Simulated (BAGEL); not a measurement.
**SiHCl2F (SMILES F[SiH](Cl)Cl) at HF/STO-3G (density fitting with qzvpp-jkfit)**

What is the energy change on altering one bond length of SiHCl2F at HF/STO-3G (density fitting with qzvpp-jkfit)? 

Program for the calculation: BAGEL 1.2.2.

1 further run of the same task is left out (set aside as unsound or not needed). Runs told in other sessions of the task aren't counted.

### Step 1. The molecule

SiHCl2F has 5 atoms, charge 0, and is taken as a singlet. SMILES: `F[SiH](Cl)Cl`. The shape is that of a PBE0-D4/def2-TZVP optimisation.

Bond lengths: F1–Si2 1.581 Å, Si2–Cl3 2.024 Å, Si2–Cl4 2.024 Å, Si2–H5 1.467 Å. Angles: F1–Si2–Cl3 108.4°, F1–Si2–Cl4 108.4°, Cl3–Si2–Cl4 110.2°, F1–Si2–H5 109.1°, Cl3–Si2–H5 110.4°, Cl4–Si2–H5 110.4°.

### Step 2. The energy at HF/STO-3G (density fitting with qzvpp-jkfit)

job.json reads:

```json
{ "bagel" : [

{
  "title" : "molecule",
  "basis" : "sto-3g",
  "df_basis" : "qzvpp-jkfit",
  "angstrom" : true,
  "geometry" : [
    { "atom" : "F", "xyz" : [    0.035500,   -0.682700,    1.466900 ] },
    { "atom" : "Si", "xyz" : [    0.115700,   -0.048400,    0.020800 ] },
    { "atom" : "Cl", "xyz" : [   -0.511900,    1.872300,    0.131500 ] },
    { "atom" : "Cl", "xyz" : [   -1.092800,   -1.108700,   -1.208300 ] },
    { "atom" : "H", "xyz" : [    1.503300,   -0.106100,   -0.452400 ] }
  ]
},
{
  "title" : "hf"
},
{
  "title" : "print",
  "file" : "orbitals.molden",
  "orbitals" : true
}

]}
```

The run is started by

```bash
$ BAGEL_NUM_THREADS=1 BAGEL job.json > job.out
```

The log of the run:

```text
* using 1 threads per process

  ===============================================================
  ===============================================================

  *** Geometry ***

  { "atom" : "F", "xyz" : [      0.067085,     -1.290116,      2.772039 ] },
  { "atom" : "Si", "xyz" : [      0.218641,     -0.091463,      0.039306 ] },
  { "atom" : "Cl", "xyz" : [     -0.967351,      3.538134,      0.248499 ] },
  { "atom" : "Cl", "xyz" : [     -2.065093,     -2.095139,     -2.283356 ] },
  { "atom" : "H", "xyz" : [      2.840825,     -0.200500,     -0.854912 ] },

  Number of auxiliary basis functions:      479

  Since a DF basis is specified, we compute 2- and 3-index integrals:
    o Being stored without compression. Storage requirement is 0.004 GB

  Number of basis functions:       33
  Number of electrons      :       58

    * METHOD: MOLECULE                             0.13

  *** RHF ***

  === Nuclear Repulsion ===
   281.0984981969

      * DIIS with orbital gradients will be used.

  === RHF iteration (sto-3g) ===
      0      -1293.40111269          0.01431709           0.02
      1      -1293.50563964          0.00279480           0.02
      2      -1293.50921608          0.00061027           0.02
      3      -1293.50955555          0.00013756           0.02
      4      -1293.50957550          0.00002842           0.02
      5      -1293.50957618          0.00000463           0.02
      6      -1293.50957620          0.00000073           0.02
      7      -1293.50957620          0.00000016           0.02
      8      -1293.50957620          0.00000005           0.02
      9      -1293.50957620          0.00000001           0.02
     10      -1293.50957620          0.00000000           0.02
    * SCF iteration converged.

    * Permanent dipole moment:
           (   -0.905303,     0.261034,    -0.188362) a.u.

    * METHOD: HF                                   0.33

    * METHOD: PRINT                                0.00

  ===============================================================
```

Run time: 0.6 s. Hardware: 1 thread of Arm Neoverse V2, shared host.

### Step 3. The distorted shape, same level

job.json reads:

```json
{ "bagel": [

{
  "title": "molecule",
  "basis": "sto-3g",
  "df_basis": "qzvpp-jkfit",
  "angstrom": true,
  "geometry": [
    { "atom": "F", "xyz": [   -0.380816,   -0.665389,    1.608872 ] },
    { "atom": "Si", "xyz": [   -0.300616,   -0.031089,    0.162772 ] },
    { "atom": "Cl", "xyz": [   -0.928216,    1.889611,    0.273472 ] },
    { "atom": "Cl", "xyz": [   -1.509116,   -1.091389,   -1.066328 ] },
    { "atom": "H", "xyz": [    1.503300,   -0.106100,   -0.452400 ] }
  ]
},
{ "title": "hf" },
{ "title": "print", "file": "orbitals.molden", "orbitals": true }

]}
```

The run is started by

```bash
$ BAGEL_NUM_THREADS=1 BAGEL job.json > job.out
```

The log of the run:

```text
* using 1 threads per process

  ===============================================================
  ===============================================================

  *** Geometry ***

  { "atom" : "F", "xyz" : [     -0.719638,     -1.257403,      3.040327 ] },
  { "atom" : "Si", "xyz" : [     -0.568082,     -0.058750,      0.307595 ] },
  { "atom" : "Cl", "xyz" : [     -1.754074,      3.570847,      0.516787 ] },
  { "atom" : "Cl", "xyz" : [     -2.851816,     -2.062426,     -2.015068 ] },
  { "atom" : "H", "xyz" : [      2.840825,     -0.200500,     -0.854912 ] },

  Number of auxiliary basis functions:      479

  Since a DF basis is specified, we compute 2- and 3-index integrals:
    o Being stored without compression. Storage requirement is 0.004 GB

  Number of basis functions:       33
  Number of electrons      :       58

    * METHOD: MOLECULE                             0.14

  *** RHF ***

  === Nuclear Repulsion ===
   279.0222421519

      * DIIS with orbital gradients will be used.

  === RHF iteration (sto-3g) ===
      0      -1293.32076167          0.01526781           0.02
      1      -1293.43083205          0.00345019           0.02
      2      -1293.43574710          0.00060929           0.02
      3      -1293.43609491          0.00013870           0.02
      4      -1293.43611447          0.00002961           0.02
      5      -1293.43611516          0.00000542           0.02
      6      -1293.43611518          0.00000078           0.02
      7      -1293.43611519          0.00000015           0.02
      8      -1293.43611519          0.00000003           0.02
      9      -1293.43611519          0.00000001           0.02
    * SCF iteration converged.

    * Permanent dipole moment:
           (   -0.855018,     0.261026,    -0.210151) a.u.

    * METHOD: HF                                   0.30

    * METHOD: PRINT                                0.00

  ===============================================================
```

It took 0.58 s on 1 thread of Arm Neoverse V2, shared host.

### Step 4. Summary of results

At HF/STO-3G (density fitting with qzvpp-jkfit):

| quantity | value |
| --- | --- |
| first shape: total energy | -1293.50958 Eh |
| first shape: dipole moment | 2.44 D |
| first shape: HOMO energy | -11.17 eV |
| first shape: LUMO energy | 7.70 eV |
| first shape: HOMO–LUMO gap | 18.87 eV |
| distorted shape: total energy | -1293.43612 Eh |
| distorted shape: dipole moment | 2.33 D |
| distorted shape: HOMO energy | -10.10 eV |
| distorted shape: LUMO energy | 5.79 eV |
| distorted shape: HOMO–LUMO gap | 15.89 eV |
| energy change with the Si2–H5 bond stretched from 1.467 to 1.907 Å | 1.999 eV |

With the Si2–H5 bond stretched from 1.467 to 1.907 Å the energy rises by 2.00 eV (46 kcal/mol). The first shape isn't relaxed at this level, so the change isn't measured from a minimum. The minimal basis adds a large error of its own.
